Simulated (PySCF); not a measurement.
# From one method to the next for KC⁻ (triplet), part 2 of 3

PySCF 2.14.0; each run moves one setting of the base script, with the edits that it forces. Earlier steps stand in the parts before.

### 4 Geometry optimisation

Variant 2 changes step after the SCF: nevpt2 → optimize.

input.py

```python
from pyscf import gto, scf
from pyscf.geomopt.geometric_solver import optimize

mol = gto.M(
    atom='K 0 0 0; C 0 0 3.168',
    basis='sto-3g',
    charge=-1,
    spin=2,
    verbose=4,
)
mf = scf.ROHF(mol)
mf.kernel()
mol_eq = optimize(mf, maxsteps=30)
print('optimised geometry (angstrom)')
print(mol_eq.tostring('raw'))
print('orbital energies (hartree):', mf.mo_energy[..., max(0, mol.nelec[1]-3):mol.nelec[0]+3].round(4))
```

Command:

```
> OMP_NUM_THREADS=1 python input.py
```

What it wrote:

```text
PySCF version 2.14.0

[INPUT] verbose = 4
[INPUT] num. atoms = 2
[INPUT] num. electrons = 26
[INPUT] charge = -1
[INPUT] spin (= nelec alpha-beta = 2S) = 2
[INPUT] symmetry False subgroup None
[INPUT] Mole.unit = angstrom
[INPUT] Symbol           X                Y                Z      unit          X                Y                Z       unit  Magmom
[INPUT]  1 K      0.000000000000   0.000000000000   0.000000000000 AA    0.000000000000   0.000000000000   0.000000000000 Bohr   0.0
[INPUT]  2 C      0.000000000000   0.000000000000   3.168000000000 AA    0.000000000000   0.000000000000   5.986652362622 Bohr   0.0

nuclear repulsion = 19.0423617565909
number of shells = 10
number of NR pGTOs = 54
number of NR cGTOs = 18
basis = sto-3g
ecp = {}

******** <class 'pyscf.scf.rohf.ROHF'> ********
method = ROHF
initial guess = minao
damping factor = 0
level_shift factor = 0
DIIS = <class 'pyscf.scf.diis.CDIIS'>
diis_start_cycle = 1
diis_space = 8
diis_damp = 0
SCF conv_tol = 1e-09
SCF conv_tol_grad = None
SCF max_cycles = 50
direct_scf = True
direct_scf_tol = 1e-13
num. doubly occ = 12  num. singly occ = 2
Set gradient conv threshold to 3.16228e-05
init E= -629.43981574623
  HOMO = 0.0228797254354576  LUMO = 0.0666488119709943  gap/eV = 1.19102
cycle= 1 E= -629.926887732667  delta_E= -0.487  |g|= 0.378  |ddm|= 1.61

WARN: HOMO 0.626873476568807 >= LUMO 0.477486282195572

cycle= 2 E= -630.08496682673  delta_E= -0.158  |g|= 0.156  |ddm|= 1.49
  HOMO = 0.298500878675481  LUMO = 0.453509919593954  gap/eV = 4.21801
cycle= 3 E= -630.101768163077  delta_E= -0.0168  |g|= 0.0419  |ddm|= 0.421
  HOMO = 0.265512932863929  LUMO = 0.450779583618426  gap/eV = 5.04136
cycle= 4 E= -630.103686901169  delta_E= -0.00192  |g|= 0.0202  |ddm|= 0.193
  HOMO = 0.265201072218358  LUMO = 0.453860309714092  gap/eV = 5.13368
cycle= 5 E= -630.10440897372  delta_E= -0.000722  |g|= 0.00295  |ddm|= 0.0776
  HOMO = 0.266129357583347  LUMO = 0.454315945346703  gap/eV = 5.12082
cycle= 6 E= -630.104423023713  delta_E= -1.4e-05  |g|= 0.000356  |ddm|= 0.0111
  HOMO = 0.266342006229192  LUMO = 0.454261816049375  gap/eV = 5.11356
cycle= 7 E= -630.104423151552  delta_E= -1.28e-07  |g|= 2.57e-05  |ddm|= 0.00118
  HOMO = 0.266342725597555  LUMO = 0.454268335230356  gap/eV = 5.11372
cycle= 8 E= -630.104423152186  delta_E= -6.34e-10  |g|= 5.28e-06  |ddm|= 6.85e-05
  HOMO = 0.266336757028753  LUMO = 0.45426713160905  gap/eV = 5.11385
Extra cycle  E= -630.104423152217  delta_E= -3.09e-11  |g|= 1.59e-06  |ddm|= 1.71e-05
converged SCF energy = -630.104423152217
Create scanner for <class 'pyscf.grad.rohf.Gradients'>
Create scanner for <class 'pyscf.scf.rohf.ROHF'>
input.py

Current date and time:

#|     Arguments passed to driver run_optimizer():      |#
logIni                    <dir>
maxiter                   30
----------------------------------------------------------
Custom engine selected.
Bonds will be generated from interatomic distances less than 1.20 times sum of covalent radii
6 internal coordinates being used (instead of 6 Cartesians)
Internal coordinate system (atoms numbered from 1):
Distance 1-2
Translation-X 1-2
Translation-Y 1-2
Translation-Z 1-2
Rotation-A 1-2
Rotation-B 1-2
Rotation-C 1-2
> ===== Optimization Info: ====
> Job type: Energy minimization
> Maximum number of optimization cycles: 30
> Initial / maximum trust radius (Angstrom): 0.100 / 0.300
> Convergence Criteria:
> Will converge when all 5 criteria are reached:
>  |Delta-E| < 1.00e-06
>  RMS-Grad  < 3.00e-04
>  Max-Grad  < 4.50e-04
>  RMS-Disp  < 1.20e-03
>  Max-Disp  < 1.80e-03
> === End Optimization Info ===

Geometry optimization cycle 1
Cartesian coordinates (Angstrom)
 Atom        New coordinates             dX        dY        dZ
   K   0.000000   0.000000   0.000000    0.000000  0.000000  0.000000
   C   0.000000   0.000000   3.168000    0.000000  0.000000  0.000000

WARN: Mole.unit (angstrom) is changed to Bohr

New geometry
   1 K      0.000000000000   0.000000000000   0.000000000000 AA    0.000000000000   0.000000000000   0.000000000000 Bohr
   2 C      0.000000000000   0.000000000000   3.168000000000 AA    0.000000000000   0.000000000000   5.986652362622 Bohr

******** <class 'pyscf.scf.hf.ROHF_Scanner'> ********
method = ROHF_Scanner
initial guess = minao
damping factor = 0
level_shift factor = 0
DIIS = <class 'pyscf.scf.diis.CDIIS'>
diis_start_cycle = 1
diis_space = 8
diis_damp = 0
SCF conv_tol = 1e-09
SCF conv_tol_grad = None
SCF max_cycles = 50
direct_scf = True
direct_scf_tol = 1e-13
num. doubly occ = 12  num. singly occ = 2
Set gradient conv threshold to 3.16228e-05
init E= -630.104423152217
  HOMO = 0.266340018475216  LUMO = 0.454268043114127  gap/eV = 5.11378
cycle= 1 E= -630.104423152219  delta_E= -1.71e-12  |g|= 6.36e-07  |ddm|= 5.49e-06
  HOMO = 0.266340059140029  LUMO = 0.454268033231828  gap/eV = 5.11378
Extra cycle  E= -630.104423152219  delta_E= -5.68e-13  |g|= 3.61e-07  |ddm|= 3.26e-06
converged SCF energy = -630.104423152219

******** <class 'pyscf.grad.rhf.Gradients_Scanner'> for <class 'pyscf.scf.hf.ROHF_Scanner'> ********
unit = Eh/Bohr
--------------- ROHF_Scanner gradients ---------------
         x                y                z
0 K    -0.0000000000     0.0000000000    -0.0067895544
1 C     0.0000000000    -0.0000000000     0.0067895544
----------------------------------------------
cycle 1: E = -630.104423152  dE = -630.104  norm(grad) = 0.00960188
Step    0 : Gradient = 6.790e-03/6.790e-03 (rms/max) Energy = -630.1044231522
Hessian Eigenvalues: 1.94844e-02 5.00000e-02 5.00000e-02 ... 5.00000e-02 5.00000e-02 5.00000e-02

Geometry optimization cycle 2
Cartesian coordinates (Angstrom)
 Atom        New coordinates             dX        dY        dZ
   K   0.000000  -0.000000   0.092199    0.000000 -0.000000  0.092199
   C  -0.000000   0.000000   3.075801   -0.000000  0.000000 -0.092199
New geometry
   1 K      0.000000000000  -0.000000000000   0.092199011047 AA    0.000000000000  -0.000000000000   0.174230879834 Bohr
   2 C     -0.000000000000   0.000000000000   3.075800988953 AA   -0.000000000000   0.000000000000   5.812421482788 Bohr

******** <class 'pyscf.scf.hf.ROHF_Scanner'> ********
method = ROHF_Scanner
initial guess = minao
damping factor = 0
level_shift factor = 0
DIIS = <class 'pyscf.scf.diis.CDIIS'>
diis_start_cycle = 1
diis_space = 8
diis_damp = 0
SCF conv_tol = 1e-09
SCF conv_tol_grad = None
SCF max_cycles = 50
direct_scf = True
direct_scf_tol = 1e-13
num. doubly occ = 12  num. singly occ = 2
Set gradient conv threshold to 3.16228e-05
init E= -630.109592953393
  HOMO = 0.279911978614184  LUMO = 0.463156173519592  gap/eV = 4.98633
cycle= 1 E= -630.105848965397  delta_E= 0.00374  |g|= 0.00571  |ddm|= 0.0853
  HOMO = 0.278251681145447  LUMO = 0.458513943530161  gap/eV = 4.90519
cycle= 2 E= -630.10588138806  delta_E= -3.24e-05  |g|= 0.00272  |ddm|= 0.0257
  HOMO = 0.280876991608554  LUMO = 0.459260707208134  gap/eV = 4.85407
cycle= 3 E= -630.105893494236  delta_E= -1.21e-05  |g|= 0.000717  |ddm|= 0.0113
  HOMO = 0.281537796051485  LUMO = 0.459374585530574  gap/eV = 4.83919
cycle= 4 E= -630.10589425816  delta_E= -7.64e-07  |g|= 0.000105  |ddm|= 0.00259
  HOMO = 0.281616131073987  LUMO = 0.459376828537938  gap/eV = 4.83711
cycle= 5 E= -630.105894269916  delta_E= -1.18e-08  |g|= 8.26e-06  |ddm|= 0.000287
  HOMO = 0.281599075634753  LUMO = 0.459369999619602  gap/eV = 4.83739
cycle= 6 E= -630.10589426997  delta_E= -5.48e-11  |g|= 3.88e-07  |ddm|= 1.23e-05
  HOMO = 0.281598864367309  LUMO = 0.459369958960432  gap/eV = 4.83740
Extra cycle  E= -630.10589426997  delta_E= 2.27e-13  |g|= 1.18e-07  |ddm|= 7.89e-07
converged SCF energy = -630.10589426997

******** <class 'pyscf.grad.rhf.Gradients_Scanner'> for <class 'pyscf.scf.hf.ROHF_Scanner'> ********
unit = Eh/Bohr
--------------- ROHF_Scanner gradients ---------------
         x                y                z
0 K     0.0000000000    -0.0000000000    -0.0011137062
1 C    -0.0000000000     0.0000000000     0.0011137062
----------------------------------------------
cycle 2: E = -630.10589427  dE = -0.00147112  norm(grad) = 0.00157502
Step    1 : Displace = 9.220e-02/9.220e-02 (rms/max) Trust = 1.000e-01 (=) Grad = 1.114e-03/1.114e-03 (rms/max) E (change) = -630.1058942700 (-1.471e-03) Quality = 1.244
Hessian Eigenvalues: 1.62883e-02 5.00000e-02 5.00000e-02 ... 5.00000e-02 5.00000e-02 5.00000e-02

Geometry optimization cycle 3
Cartesian coordinates (Angstrom)
 Atom        New coordinates             dX        dY        dZ
   K  -0.000000   0.000000   0.110290   -0.000000  0.000000  0.018091
   C   0.000000  -0.000000   3.057710    0.000000 -0.000000 -0.018091
New geometry
   1 K     -0.000000000000   0.000000000000   0.110290158435 AA   -0.000000000000   0.000000000000   0.208418193677 Bohr
   2 C      0.000000000000  -0.000000000000   3.057709841565 AA    0.000000000000  -0.000000000000   5.778234168945 Bohr

******** <class 'pyscf.scf.hf.ROHF_Scanner'> ********
method = ROHF_Scanner
initial guess = minao
damping factor = 0
level_shift factor = 0
DIIS = <class 'pyscf.scf.diis.CDIIS'>
diis_start_cycle = 1
diis_space = 8
diis_damp = 0
SCF conv_tol = 1e-09
SCF conv_tol_grad = None
SCF max_cycles = 50
direct_scf = True
direct_scf_tol = 1e-13
num. doubly occ = 12  num. singly occ = 2
Set gradient conv threshold to 3.16228e-05
init E= -630.106703430764
  HOMO = 0.284186145418698  LUMO = 0.461255408053931  gap/eV = 4.81830
cycle= 1 E= -630.105916841776  delta_E= 0.000787  |g|= 0.00125  |ddm|= 0.0181
  HOMO = 0.283551650089622  LUMO = 0.460253564284626  gap/eV = 4.80830
cycle= 2 E= -630.105918399272  delta_E= -1.56e-06  |g|= 0.000647  |ddm|= 0.006
  HOMO = 0.284121810880121  LUMO = 0.460410770702663  gap/eV = 4.79707
cycle= 3 E= -630.105919107151  delta_E= -7.08e-07  |g|= 0.000138  |ddm|= 0.0026
  HOMO = 0.284262206000978  LUMO = 0.460433085292362  gap/eV = 4.79385
cycle= 4 E= -630.105919133632  delta_E= -2.65e-08  |g|= 2.3e-05  |ddm|= 0.000488
  HOMO = 0.284280055168245  LUMO = 0.460434268486892  gap/eV = 4.79340
cycle= 5 E= -630.105919134223  delta_E= -5.91e-10  |g|= 1.66e-06  |ddm|= 6.52e-05
  HOMO = 0.284276865126401  LUMO = 0.460433017314842  gap/eV = 4.79345
Extra cycle  E= -630.105919134224  delta_E= -1.48e-12  |g|= 3.31e-07  |ddm|= 2.67e-06
converged SCF energy = -630.105919134224

******** <class 'pyscf.grad.rhf.Gradients_Scanner'> for <class 'pyscf.scf.hf.ROHF_Scanner'> ********
unit = Eh/Bohr
--------------- ROHF_Scanner gradients ---------------
         x                y                z
0 K     0.0000000000    -0.0000000000     0.0004118818
1 C    -0.0000000000     0.0000000000    -0.0004118818
----------------------------------------------
cycle 3: E = -630.105919134  dE = -2.48643e-05  norm(grad) = 0.000582489
Step    2 : Displace = 1.809e-02/1.809e-02 (rms/max) Trust = 1.414e-01 (+) Grad = 4.119e-04/4.119e-04 (rms/max) E (change) = -630.1059191342 (-2.486e-05) Quality = 0.653
Hessian Eigenvalues: 2.23122e-02 5.00000e-02 5.00000e-02 ... 5.00000e-02 5.00000e-02 5.00000e-02

Geometry optimization cycle 4
Cartesian coordinates (Angstrom)
 Atom        New coordinates             dX        dY        dZ
   K  -0.000000   0.000000   0.105406   -0.000000  0.000000 -0.004884
   C   0.000000  -0.000000   3.062594    0.000000 -0.000000  0.004884
New geometry
   1 K     -0.000000000000   0.000000000000   0.105405867918 AA   -0.000000000000   0.000000000000   0.199188222287 Bohr
   2 C      0.000000000000  -0.000000000000   3.062594132082 AA    0.000000000000  -0.000000000000   5.787464140335 Bohr

******** <class 'pyscf.scf.hf.ROHF_Scanner'> ********
method = ROHF_Scanner
initial guess = minao
damping factor = 0
level_shift factor = 0
DIIS = <class 'pyscf.scf.diis.CDIIS'>
diis_start_cycle = 1
diis_space = 8
diis_damp = 0
SCF conv_tol = 1e-09
SCF conv_tol_grad = None
SCF max_cycles = 50
direct_scf = True
direct_scf_tol = 1e-13
num. doubly occ = 12  num. singly occ = 2
Set gradient conv threshold to 3.16228e-05
init E= -630.105721197611
  HOMO = 0.283585202022948  LUMO = 0.459921008946482  gap/eV = 4.79834
cycle= 1 E= -630.105922605452  delta_E= -0.000201  |g|= 0.000343  |ddm|= 0.00492
  HOMO = 0.283761927638625  LUMO = 0.460190827812076  gap/eV = 4.80087
cycle= 2 E= -630.10592272204  delta_E= -1.17e-07  |g|= 0.000179  |ddm|= 0.00165
  HOMO = 0.283608318069323  LUMO = 0.460148552370402  gap/eV = 4.80390
cycle= 3 E= -630.105922776414  delta_E= -5.44e-08  |g|= 3.71e-05  |ddm|= 0.000717
  HOMO = 0.283570080956087  LUMO = 0.460142557316669  gap/eV = 4.80478
cycle= 4 E= -630.105922778323  delta_E= -1.91e-09  |g|= 6.27e-06  |ddm|= 0.000131
  HOMO = 0.283565061409375  LUMO = 0.460142160315789  gap/eV = 4.80491
cycle= 5 E= -630.105922778367  delta_E= -4.37e-11  |g|= 4.45e-07  |ddm|= 1.78e-05
  HOMO = 0.283565905040712  LUMO = 0.460142488986869  gap/eV = 4.80489
Extra cycle  E= -630.105922778367  delta_E= -2.27e-13  |g|= 8.79e-08  |ddm|= 7.16e-07
converged SCF energy = -630.105922778367

******** <class 'pyscf.grad.rhf.Gradients_Scanner'> for <class 'pyscf.scf.hf.ROHF_Scanner'> ********
unit = Eh/Bohr
--------------- ROHF_Scanner gradients ---------------
         x                y                z
0 K     0.0000000000    -0.0000000000    -0.0000151499
1 C    -0.0000000000     0.0000000000     0.0000151499
----------------------------------------------
cycle 4: E = -630.105922778  dE = -3.64414e-06  norm(grad) = 2.14252e-05
Step    3 : Displace = 4.884e-03/4.884e-03 (rms/max) Trust = 1.414e-01 (=) Grad = 1.515e-05/1.515e-05 (rms/max) E (change) = -630.1059227784 (-3.644e-06) Quality = 0.959
Hessian Eigenvalues: 2.31329e-02 5.00000e-02 5.00000e-02 ... 5.00000e-02 5.00000e-02 5.00000e-02

Geometry optimization cycle 5
Cartesian coordinates (Angstrom)
 Atom        New coordinates             dX        dY        dZ
   K  -0.000000   0.000000   0.105579   -0.000000  0.000000  0.000173
   C   0.000000  -0.000000   3.062421    0.000000 -0.000000 -0.000173
New geometry
   1 K     -0.000000000000   0.000000000000   0.105579148759 AA   -0.000000000000   0.000000000000   0.199515675620 Bohr
   2 C      0.000000000000  -0.000000000000   3.062420851240 AA    0.000000000000  -0.000000000000   5.787136687002 Bohr

******** <class 'pyscf.scf.hf.ROHF_Scanner'> ********
method = ROHF_Scanner
initial guess = minao
damping factor = 0
level_shift factor = 0
DIIS = <class 'pyscf.scf.diis.CDIIS'>
diis_start_cycle = 1
diis_space = 8
diis_damp = 0
SCF conv_tol = 1e-09
SCF conv_tol_grad = None
SCF max_cycles = 50
direct_scf = True
direct_scf_tol = 1e-13
num. doubly occ = 12  num. singly occ = 2
Set gradient conv threshold to 3.16228e-05
init E= -630.105929977025
  HOMO = 0.28359053629498  LUMO = 0.460160615175341  gap/eV = 4.80472
cycle= 1 E= -630.105922783176  delta_E= 7.19e-06  |g|= 1.21e-05  |ddm|= 0.000174
  HOMO = 0.283584370351206  LUMO = 0.460151055295824  gap/eV = 4.80462
cycle= 2 E= -630.105922783321  delta_E= -1.45e-10  |g|= 6.29e-06  |ddm|= 5.82e-05
  HOMO = 0.283592205951645  LUMO = 0.460153214908314  gap/eV = 4.80447
Extra cycle  E= -630.10592278336  delta_E= -3.98e-11  |g|= 3.96e-06  |ddm|= 3.64e-05
converged SCF energy = -630.10592278336

******** <class 'pyscf.grad.rhf.Gradients_Scanner'> for <class 'pyscf.scf.hf.ROHF_Scanner'> ********
unit = Eh/Bohr
--------------- ROHF_Scanner gradients ---------------
         x                y                z
0 K    -0.0000000000     0.0000000000    -0.0000004149
1 C     0.0000000000    -0.0000000000     0.0000004149
----------------------------------------------
cycle 5: E = -630.105922783  dE = -4.99358e-09  norm(grad) = 5.86733e-07
Step    4 : Displace = 1.733e-04/1.733e-04 (rms/max) Trust = 2.000e-01 (+) Grad = 4.149e-07/4.149e-07 (rms/max) E (change) = -630.1059227834 (-4.994e-09) Quality = 1.007
Hessian Eigenvalues: 2.31329e-02 5.00000e-02 5.00000e-02 ... 5.00000e-02 5.00000e-02 5.00000e-02
Converged! =D

    #| If this code has benefited your research, please support us by citing: |#
    #| Wang, L.-P.; Song, C.C. (2016) "Geometry optimization made simple with |#
    #| translation and rotation coordinates", J. Chem, Phys. 144, 214108.     |#
    #|                                     |#
optimised geometry (angstrom)
K          -0.00000000        0.00000000        0.10557915
C           0.00000000       -0.00000000        3.06242085
orbital energies (hartree): [-0.5809 -0.3638  0.1716  0.2663  0.2663  0.4543  0.5799  0.5799]
```

Run time: 1 s. Hardware: 1 thread of Intel Xeon 6975P-C, shared host.

Result: at the starting geometry E(SCF) = -630.104423 Eh (no change), 8 cycles, optimised bond 2.957 Å in 5 steps; the optimisation lowers the energy by 0.041 eV.

Relaxation path:

```csv
step,energy from step 1 (hartree)
1,0.000000
2,-0.001471
3,-0.001496
4,-0.001500
5,-0.001500
```

The bond:

| bond | before (Å) | after (Å) | change (Å) |
| --- | --- | --- | --- |
| K1–C2 | 3.168 | 2.957 | -0.211 |

(Continued in part 3 of 3.)
